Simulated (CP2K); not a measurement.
**SiH4SO2 (SMILES O[SiH](O)S): GFN2-xTB**

Aim: the vertical electron affinity of SiH4SO2 at GFN2-xTB, from 2 runs. Input form: an ASE script.

The results are computed with CP2K 2026.2.

4 further runs of the same task are left out: 1 that didn't finish, 3 set aside as unsound or not needed.

## Step 1: The system as given

SiH4SO2: 8 atoms, total charge 0, spin state singlet. As SMILES, `O[SiH](O)S`. The coordinates come from a GFN2-xTB relaxation. This is one conformer, not always the lowest.

Bond lengths: O1–Si2 1.621 Å, Si2–O3 1.615 Å, Si2–S4 2.148 Å, O1–H5 0.952 Å, Si2–H6 1.452 Å, O3–H7 0.954 Å, S4–H8 1.321 Å. Angles: O1–Si2–O3 108.1°, O1–Si2–S4 109.6°, O3–Si2–S4 108.1°, O1–Si2–H6 111.7°, O3–Si2–H6 110.2°, S4–Si2–H6 109.1°, Si2–O1–H5 121.0°, Si2–O3–H7 119.9°, Si2–S4–H8 95.6°.

## Step 2: Energy and forces at GFN2-xTB

job.py reads:

```python
import numpy as np
from ase import Atoms
from ase.calculators.cp2k import CP2K

atoms = Atoms(['O', 'Si', 'O', 'S', 'H', 'H', 'H', 'H'],
              positions=[(-0.627840, 1.303790, -0.757920),
                         (0.103720, 0.224890, 0.205270),
                         (1.354860, -0.399980, -0.601450),
                         (-1.258890, -1.371310, 0.662430),
                         (-1.514260, 1.600520, -0.576540),
                         (0.557100, 0.831420, 1.444130),
                         (1.710620, 0.059910, -1.357560),
                         (-0.325300, -2.249240, 0.981630)])
atoms.set_cell([11.2, 11.8, 10.8])
atoms.center()
template = """
&FORCE_EVAL
   METHOD QUICKSTEP
   &DFT
      &QS
         METHOD XTB
         EPS_DEFAULT 1.0E-10
         &XTB
            GFN_TYPE TBLITE
            &TBLITE
               METHOD GFN2
            &END TBLITE
            CHECK_ATOMIC_CHARGES F
         &END XTB
      &END QS
      &POISSON
         PERIODIC NONE
         POISSON_SOLVER ANALYTIC
      &END POISSON
      &SCF
         SCF_GUESS ATOMIC
         EPS_SCF 1.0E-06
         MAX_SCF 150
         ADDED_MOS 2
         &DIAGONALIZATION
            ALGORITHM STANDARD
         &END DIAGONALIZATION
         &MIXING
            METHOD DIRECT_P_MIXING
            ALPHA 0.4
         &END MIXING
         &SMEAR ON
            METHOD FERMI_DIRAC
            ELECTRONIC_TEMPERATURE [K] 300
         &END SMEAR
      &END SCF
      &PRINT
         &MOMENTS
            PERIODIC F
            REFERENCE COM
            MAX_MOMENT 1
         &END MOMENTS
         &MO ON
            ENERGIES T
            OCCUPATION_NUMBERS T
            NDIGITS 6
            &EACH
               QS_SCF 0
            &END EACH
            ADD_LAST NUMERIC
         &END MO
         &HIRSHFELD OFF
         &END HIRSHFELD
      &END PRINT
   &END DFT
   &SUBSYS
   &END SUBSYS
&END FORCE_EVAL
"""
calculator = CP2K(command="cp2k.psmp -s", label="run", inp=template, basis_set=None, basis_set_file=None, potential_file=None, pseudo_potential=None, xc=None, cutoff=None, max_scf=None, charge=None, uks=False,
            force_eval_method=None, print_level="LOW", poisson_solver=None, stress_tensor=False)
atoms.calc = calculator
print("E / eV:", round(atoms.get_potential_energy(), 6))
forces = atoms.get_forces()
print(np.array2string(forces, precision=5, suppress_small=True))
print("largest force / (eV/A): %.4f" % np.linalg.norm(forces, axis=1).max())
```

Run with:

```
$ OMP_NUM_THREADS=1 python job.py
```

The log of the run:

```text
E / eV: -415.505186
[[ 0.00413 -0.00964  0.01236]
 [ 0.00518  0.00163 -0.00072]
 [ 0.00358  0.02312 -0.01565]
 [ 0.00187 -0.00514  0.00312]
 [-0.00124  0.00328 -0.00611]
 [-0.00164 -0.00158 -0.00492]
 [-0.00757 -0.01645  0.01559]
 [-0.00432  0.0048  -0.00365]]
largest force / (eV/A): 0.0281
```

run.out (excerpt; [...] marks lines left out):

```text
CP2K| version string:                                       CP2K version 2026.2
[...]
 GLOBAL| Method name                                                        CP2K
[...]
 GLOBAL| Run type                                                   ENERGY_FORCE
[...]
 *** WARNING in qs_kind_types.F:2330 :: Information provided in the input ***
 *** file regarding BASIS for KIND <O> will be ignored!                   ***
 *** WARNING in qs_kind_types.F:2330 :: Information provided in the input ***
 *** file regarding BASIS for KIND <Si> will be ignored!                  ***
 *** WARNING in qs_kind_types.F:2330 :: Information provided in the input ***
 *** file regarding BASIS for KIND <S> will be ignored!                   ***
 *** WARNING in qs_kind_types.F:2330 :: Information provided in the input ***
 *** file regarding BASIS for KIND <H> will be ignored!                   ***
[...]
  *** SCF run converged in    18 steps ***
[...]
 ENERGY| Total FORCE_EVAL ( QS ) energy [hartree]            -15.269535274833082
[...]
```

Wall time 0.89 s (1 thread of Arm Neoverse V1, shared host).

## Step 3: The doublet anion

run.py reads:

```python
import numpy as np
from ase import Atoms
from ase.calculators.cp2k import CP2K

atoms = Atoms(['O', 'Si', 'O', 'S', 'H', 'H', 'H', 'H'],
              positions=[(-0.627840, 1.303790, -0.757920),
                         (0.103720, 0.224890, 0.205270),
                         (1.354860, -0.399980, -0.601450),
                         (-1.258890, -1.371310, 0.662430),
                         (-1.514260, 1.600520, -0.576540),
                         (0.557100, 0.831420, 1.444130),
                         (1.710620, 0.059910, -1.357560),
                         (-0.325300, -2.249240, 0.981630)])
atoms.set_cell([11.2, 11.8, 10.8])
atoms.center()
inp = """
&FORCE_EVAL
   METHOD QUICKSTEP
   &DFT
      CHARGE -1
      MULTIPLICITY 2
      UKS T
      &QS
         METHOD XTB
         EPS_DEFAULT 1.0E-10
         &XTB
            GFN_TYPE TBLITE
            &TBLITE
               METHOD GFN2
            &END TBLITE
            CHECK_ATOMIC_CHARGES F
         &END XTB
      &END QS
      ! no periodic images
      &POISSON
         PERIODIC NONE
         POISSON_SOLVER ANALYTIC
      &END POISSON
      ! self-consistent field
      &SCF
         SCF_GUESS ATOMIC
         EPS_SCF 1.0E-06
         MAX_SCF 150
         ADDED_MOS 4
         &DIAGONALIZATION
            ALGORITHM STANDARD
         &END DIAGONALIZATION
         &MIXING
            METHOD DIRECT_P_MIXING
            ALPHA 0.4
         &END MIXING
         &SMEAR ON
            METHOD FERMI_DIRAC
            ELECTRONIC_TEMPERATURE [K] 300
         &END SMEAR
      &END SCF
      ! extra output
      &PRINT
         &MOMENTS
            PERIODIC F
            REFERENCE COM
            MAX_MOMENT 1
         &END MOMENTS
         &MO ON
            ENERGIES T
            OCCUPATION_NUMBERS T
            NDIGITS 6
            &EACH
               QS_SCF 0
            &END EACH
            ADD_LAST NUMERIC
         &END MO
         &HIRSHFELD OFF
         &END HIRSHFELD
      &END PRINT
   &END DFT
   &SUBSYS
   &END SUBSYS
&END FORCE_EVAL
"""
calculator = CP2K(command="cp2k.psmp -s", label="calc", inp=inp, basis_set=None, basis_set_file=None, potential_file=None, pseudo_potential=None, xc=None, cutoff=None, max_scf=None, charge=None, uks=False,
            force_eval_method=None, print_level="LOW", poisson_solver=None, stress_tensor=False)
atoms.calc = calculator
print("E / eV:", round(atoms.get_potential_energy(), 6))
forces = atoms.get_forces()
print(np.array2string(forces, precision=5, suppress_small=True))
print("largest force / (eV/A): %.4f" % np.linalg.norm(forces, axis=1).max())
```

Run with:

```
$ OMP_NUM_THREADS=1 python run.py
```

The log of the run:

```text
E / eV: -417.486921
[[-0.43333  0.85958 -0.898  ]
 [ 0.92523 -1.32296  2.12468]
 [ 0.80251 -0.19022 -0.54925]
 [-3.14044  0.6586  -0.50004]
 [-0.13192 -0.25555  0.09452]
 [ 0.14119  0.80413 -0.04977]
 [ 0.31213  0.42881 -0.62023]
 [ 1.52463 -0.98238  0.39809]]
largest force / (eV/A): 3.2475
```

calc.out (excerpt; [...] marks lines left out):

```text
CP2K| version string:                                       CP2K version 2026.2
[...]
 GLOBAL| Method name                                                        CP2K
[...]
 GLOBAL| Run type                                                   ENERGY_FORCE
[...]
 *** WARNING in qs_kind_types.F:2330 :: Information provided in the input ***
 *** file regarding BASIS for KIND <O> will be ignored!                   ***
 *** WARNING in qs_kind_types.F:2330 :: Information provided in the input ***
 *** file regarding BASIS for KIND <Si> will be ignored!                  ***
 *** WARNING in qs_kind_types.F:2330 :: Information provided in the input ***
 *** file regarding BASIS for KIND <S> will be ignored!                   ***
 *** WARNING in qs_kind_types.F:2330 :: Information provided in the input ***
 *** file regarding BASIS for KIND <H> will be ignored!                   ***
[...]
  *** SCF run converged in    22 steps ***
[...]
 ENERGY| Total FORCE_EVAL ( QS ) energy [hartree]            -15.342362706072089
[...]
```

Wall time 0.91 s (1 thread of Arm Neoverse V1, shared host).

## Step 4: What came out

At GFN2-xTB:

```
                                                  quantity         value
                             singlet SiH4SO2: total energy  -15.26954 Eh
singlet SiH4SO2: dipole moment (from atomic charges alone)        2.09 D
                              singlet SiH4SO2: HOMO energy     -10.14 eV
                              singlet SiH4SO2: LUMO energy      -4.89 eV
                            singlet SiH4SO2: HOMO–LUMO gap       5.25 eV
                               doublet anion: total energy  -15.34236 Eh
         doublet anion: HOMO energy (highest over α and β)       0.92 eV
          doublet anion: LUMO energy (lowest over α and β)       1.24 eV
         vertical electron affinity (to the doublet anion)      1.982 eV
```

What this shows: A minimal valence basis can't be trusted even for the sign of an electron affinity. xTB total energies overstate such differences by several eV unless an empirical shift is taken off; none is applied here. The dipole (singlet SiH4SO2) comes from point charges on the atoms alone, without atomic dipoles, so it is partial. The HOMO (doublet anion) lies at positive energy, 0.92 eV: the electron is unbound at this level or held by a compact basis; values depend on the basis.
